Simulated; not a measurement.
# Molecular dynamics of MgH₃Cl₂O₁₀, charge -1

input.yaml

```yaml
accuracy: low
crystal:
  lattice:
    - [7.337758, -2.661491, 0.0]
    - [7.337758, 2.661491, 0.0]
    - [-1.732343, 0.0, 5.269355]
  atoms:
    - { symbol: Mg, position: [0.0, 0.0, 0.5] }
    - { symbol: H, position: [0.0457, 0.29804, 0.43766] }
    - { symbol: H, position: [0.70196, 0.9543, 0.56234] }
    - { symbol: H, position: [0.9543, 0.70196, 0.56234] }
    - { symbol: Cl, position: [0.62578, 0.62578, 0.83043] }
    - { symbol: Cl, position: [0.37422, 0.37422, 0.16957] }
    - { symbol: O, position: [0.88167, 0.88167, 0.64837] }
    - { symbol: O, position: [0.11833, 0.11833, 0.35163] }
    - { symbol: O, position: [0.32043, 0.32043, 0.89] }
    - { symbol: O, position: [0.67957, 0.67957, 0.11] }
    - { symbol: O, position: [0.80762, 0.30762, 0.79317] }
    - { symbol: O, position: [0.69238, 0.19238, 0.20683] }
    - { symbol: O, position: [0.19238, 0.69238, 0.20683] }
    - { symbol: O, position: [0.30762, 0.80762, 0.79317] }
    - { symbol: O, position: [0.31265, 0.31265, 0.34525] }
    - { symbol: O, position: [0.68735, 0.68735, 0.65475] }
total_charge: -1
basis:
  ecutwfc: 420.0
kpoints:
  mp_grid: { grid: [2, 2, 2] }
hamiltonian:
  xc: pbe
scf:
  occupations: { method: fermi_dirac, width: 0.05 }
  lower_state_search: "off"
md:
  timestep: 0.5
  n_steps: 300
  ensemble: nvt_langevin
  temperature: 500.0
  initial_velocities: maxwell_boltzmann
  seed: 783624
  friction: 0.02
```

Run as:

```bash
$ dft run input.yaml --threads 1 --pin off --max-ram 3072MiB --backend cpu --events-out ev --progress --plain --runs-dir out
```

It starts from an unrelaxed structure (largest force component 3.50 eV/Å).

Output, in part (step lines):

```
md step     0: t =     0.00 fs  T =   468.8 K  F+E_penalty+E_count = -9783.09751674 eV  E_kin = 0.969450 eV  (13 SCF iters)
md step     1: t =     0.50 fs  T =   445.2 K  F+E_penalty+E_count = -9783.09584821 eV  E_kin = 0.920840 eV  (9 SCF iters)
md step     2: t =     1.00 fs  T =   496.2 K  F+E_penalty+E_count = -9783.15103567 eV  E_kin = 1.026118 eV  (9 SCF iters)
md step     3: t =     1.50 fs  T =   518.5 K  F+E_penalty+E_count = -9783.25229100 eV  E_kin = 1.072262 eV  (10 SCF iters)
md step     4: t =     2.00 fs  T =   589.3 K  F+E_penalty+E_count = -9783.37750450 eV  E_kin = 1.218707 eV  (10 SCF iters)
md step     5: t =     2.50 fs  T =   637.1 K  F+E_penalty+E_count = -9783.50764597 eV  E_kin = 1.317658 eV  (7 SCF iters)
md step     6: t =     3.00 fs  T =   649.1 K  F+E_penalty+E_count = -9783.61990304 eV  E_kin = 1.342358 eV  (6 SCF iters)
md step     7: t =     3.50 fs  T =   673.8 K  F+E_penalty+E_count = -9783.71579981 eV  E_kin = 1.393444 eV  (7 SCF iters)
[... lines left out ...]
md step   299: t =   149.50 fs  T =   490.2 K  F+E_penalty+E_count = -9785.61806446 eV  E_kin = 1.013843 eV  (6 SCF iters)
md step   300: t =   150.00 fs  T =   512.0 K  F+E_penalty+E_count = -9785.63577045 eV  E_kin = 1.058861 eV  (8 SCF iters)
```

The steps, from the saved trajectory:

```csv
time (fs),T (K),potential energy less start (eV)
0.0,469,0.000
5.0,814,-0.973
10.0,927,-1.537
15.0,1200,-1.946
20.0,704,-1.132
25.0,1088,-2.059
30.0,1138,-2.452
35.0,711,-1.877
40.0,637,-1.851
45.0,588,-2.088
50.0,559,-2.208
55.0,456,-2.057
60.0,608,-2.239
65.0,579,-2.241
70.0,530,-2.196
75.0,529,-2.263
80.0,543,-2.448
85.0,570,-2.537
90.0,570,-2.543
95.0,484,-2.615
100.0,444,-2.578
105.0,383,-2.523
110.0,377,-2.558
115.0,299,-2.546
120.0,297,-2.536
125.0,409,-2.609
130.0,387,-2.519
135.0,359,-2.372
140.0,410,-2.398
145.0,447,-2.428
150.0,512,-2.538
```

All steps were run. The mean temperature of the second half is 12 % below the set value. A run of 0.15 ps of so small a system gives no equilibrium averages. Limits of this set-up: coarse k mesh, low accuracy level, charged cell in a uniform background, uncorrected.

Mean squared displacements from the first frame to the last, about the centre of mass: Mg 0.05 Å², H 0.99 Å², Cl 0.05 Å², O 0.10 Å².

Last frame:

```xyz
16
Lattice="7.3378 -2.6615 0.0000 7.3378 2.6615 0.0000 -1.7323 0.0000 5.2694" Properties=species:S:1:pos:R:3
Mg -0.840 -0.069 2.806
H 1.345 -0.552 1.792
H 11.622 0.990 3.517
H 11.024 -0.440 2.987
Cl 7.561 0.148 4.830
Cl 5.227 0.151 0.980
O 11.813 0.127 3.113
O 0.948 0.038 2.432
O 3.123 -0.006 4.795
O 9.411 0.172 1.029
O 6.718 -0.975 4.367
O 6.092 -0.979 1.387
O 6.019 1.346 1.226
O 6.668 1.360 4.490
O 4.039 0.258 1.825
O 8.859 0.177 4.085
```

Run time: 13 min on 1 thread of AMD EPYC 7R13 Processor (Zen 3), on a shared host, peak memory 0.59 GiB.
